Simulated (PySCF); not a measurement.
# One shape, several levels: AsP3O3 (AsP3OOO nortricyclane)

We compute a comparison of 6 runs (HF/STO-3G, HF/3-21G, HF/def2-SVP, B2PLYP/3-21G, B3LYP/6-31G*, BLYP/6-311G**) of AsP3O3 (AsP3OOO nortricyclane). Input form: a Python script.

The results are computed with PySCF 2.14.0.

## 1. The molecule

AsP3O3: 7 atoms, total charge 0, spin state singlet. The shape comes from GFN2-xTB, which is rough for such elements, and wasn't checked as a minimum.

Bond lengths: As1–O2 1.790 Å, O2–P3 1.654 Å, P3–P4 2.278 Å, As1–O5 1.789 Å, P4–O5 1.654 Å, P3–P6 2.278 Å, P4–P6 2.278 Å, As1–O7 1.790 Å, P6–O7 1.654 Å. Some angles: As1–O2–P3 119.8°, O2–As1–O5 90.3°, O2–As1–O7 90.3°, O5–As1–O7 90.3°, O2–P3–P4 94.5°, O2–P3–P6 94.5°, P4–P3–P6 60.0°, P3–P4–O5 94.5°, P3–P4–P6 60.0°, O5–P4–P6 94.5°.

## 2. Energy and forces at HF/STO-3G (run 1)

Contents of run.py:

```python
# AsP3OOO nortricyclane
import pyscf.grad
from pyscf import gto

mol = gto.M(
    atom='''
As     1.964333     2.238154    -0.344289
O      0.129824     0.865835    -2.831698
P     -1.851837    -1.465804    -2.197090
P     -2.661037    -0.138233     1.818030
O     -0.771008     2.344621     1.641019
P      0.471392    -3.000375     1.087159
O      2.718333    -0.844197     0.826869
''',
    verbose=4,
    max_memory=1860,
    unit='bohr',
    spin=0,
    charge=0,
    basis='sto-3g',
)

hf = mol.RHF()
hf.conv_tol = 1e-10
hf.kernel()
if not hf.converged:
    hf = hf.newton().run(hf.mo_coeff, hf.mo_occ)

e_tot = hf.e_tot
print('E(%s) = %.9f' % ('HF', e_tot))
grad = hf.Gradients().kernel()
hf.analyze()
```

Launch:

```sh
$ OMP_NUM_THREADS=1 python run.py
```

The log of the run:

```text
PySCF version 2.14.0

[... 84 lines left out ...]
DFT Exchange-Correlation Energy =     -176.252636286459619
[... 13 lines left out ...]
MO #12  energy= -7.42321025934332  occ= 2
[... 11 lines left out ...]
MO #24  energy= -5.0725580593661   occ= 2
[... 11 lines left out ...]
MO #36  energy= -0.879681193342862 occ= 2
[... 11 lines left out ...]
MO #48  energy= -0.34213043929258  occ= 2
[... 11 lines left out ...]
MO #60  energy= 0.586932009177171  occ= 0
[... 70 lines left out ...]
Dipole moment(X, Y, Z, Debye): -0.21471, -0.24467,  0.03728
```

It took 7.5 s on 1 thread of Intel Xeon at 2.70GHz, shared host; peak memory 0.13 GiB.

## 3. Energy and gradient at HF/3-21G (run 2)

Contents of job.py:

```python
import pyscf.grad
from pyscf import gto, scf

system = gto.M(
    atom='''
As     1.039480     1.184380    -0.182190
O      0.068700     0.458180    -1.498470
P     -0.979950    -0.775670    -1.162650
P     -1.408160    -0.073150     0.962060
O     -0.408000     1.240720     0.868390
P      0.249450    -1.587730     0.575300
O      1.438480    -0.446730     0.437560
''',
    basis='3-21g',
    spin=0,
    max_memory=1860,
    verbose=3,
)

hf = scf.RHF(system)
hf.conv_tol = 1e-10
hf.kernel()
if not hf.converged:
    hf = hf.newton().run(hf.mo_coeff, hf.mo_occ)

etot = hf.e_tot
print(f'total energy: {etot:.8f} hartree')
grad = hf.Gradients().kernel()
dip = hf.dip_moment()
pop, q = hf.mulliken_pop()
```

Launch:

```sh
$ OMP_NUM_THREADS=1 python job.py
```

The log of the run:

```text
converged SCF energy = -3463.84635601453
total energy: -3463.84635601 hartree
[... 10 lines left out ...]
Dipole moment(X, Y, Z, Debye):  0.61435,  0.69983, -0.10806
[... 96 lines left out ...]
charge of    6O =     -0.98170
```

Run time: 8.1 s. Hardware: 1 thread of Intel Xeon at 2.70GHz, shared host; peak memory 0.17 GiB.

Runs 3 to 5 aren't shown in full; the table further down has their settings and results.

## 4. Energy and gradient at BLYP/6-311G(d,p) (run 6)

Contents of mol.xyz:

```xyz
7
AsO3P3
As     1.039480     1.184380    -0.182190
O      0.068700     0.458180    -1.498470
P     -0.979950    -0.775670    -1.162650
P     -1.408160    -0.073150     0.962060
O     -0.408000     1.240720     0.868390
P      0.249450    -1.587730     0.575300
O      1.438480    -0.446730     0.437560
```

Contents of input.py:

```python
from pyscf import gto, dft

mol = gto.M(
    atom='mol.xyz',
    spin=0,
    max_memory=1860,
    verbose=4,
    basis='6-311g**',
    charge=0,
)

mf = dft.RKS(mol)
mf.xc = 'blyp'
mf.grids.level = 5
mf.conv_tol = 1e-10
mf.kernel()
if not mf.converged:
    mf = mf.newton().run(mf.mo_coeff, mf.mo_occ)

etot = mf.e_tot
print(f'total energy: {etot:.8f} hartree')
grad = mf.nuc_grad_method().kernel()
mf.analyze()
```

Launch:

```sh
$ OMP_NUM_THREADS=1 python input.py
```

The log of the run:

```text
PySCF version 2.14.0

[... 130 lines left out ...]
MO #21  energy= -4.56616337952149  occ= 2
[... 30 lines left out ...]
MO #52  energy= -0.0896395928018414 occ= 0
[... 30 lines left out ...]
MO #83  energy= 0.61175010878559   occ= 0
[... 30 lines left out ...]
MO #114 energy= 1.52860613436424   occ= 0
[... 30 lines left out ...]
MO #145 energy= 4.75978773759868   occ= 0
[... 30 lines left out ...]
MO #176 energy= 899.110501482574   occ= 0
[... 186 lines left out ...]
Dipole moment(X, Y, Z, Debye):  0.33501,  0.38180, -0.05912
```

It took 2.2 min on 1 thread of Intel Xeon at 2.70GHz, shared host; peak memory 2.4 GiB.

## 5. Overview of the runs

```tsv
run	level	task	frozen core orbitals	energy (Eh)	dipole moment (D)	HOMO energy (eV)	LUMO energy (eV)	wall time
1	HF/STO-3G	gradient	–	-3441.635671	0.33	-5.88	7.17	7.5 s
2	HF/3-21G	gradient	–	-3463.846356	0.94	-9.48	2.39	8.1 s
3	HF/def2-SVP	gradient	–	-3480.282206	0.69	-9.27	2.38	33 s
4	B2PLYP/3-21G	energy	27	-3467.324467	0.97	-8.02	0.17	27 s
5	B3LYP/6-31G* (Cartesian functions)	gradient	–	-3485.435447	0.58	-6.75	-1.69	2 min
6	BLYP/6-311G**	gradient	–	-3485.777967	0.51	-5.91	-2.44	2.2 min
```

## 6. Outcome

| quantity | value |
| --- | --- |
| run 6: total energy | -3485.77797 Eh |
| run 6: dipole moment | 0.51 D |
| run 6: HOMO energy | -5.91 eV |
| run 6: LUMO energy | -2.44 eV |
| run 6: HOMO–LUMO gap | 3.47 eV |
| run 6: largest force on an atom | 1.855 eV/Å |

In words: The dipole moment (its size) runs from 0.33 D (HF/STO-3G) to 0.97 D (B2PLYP/3-21G). The two ends differ in method and basis. The two dipoles point in opposite directions. A double hybrid's value is that of its SCF part. The HOMO–LUMO gap runs from 3.47 eV (BLYP/6-311G**) to 13.05 eV (HF/STO-3G). Totals of different functionals can't be ranked against each other. In run 1 the basis is minimal, so the values are rough. All runs together took 5.5 min, the longest 2.2 min.
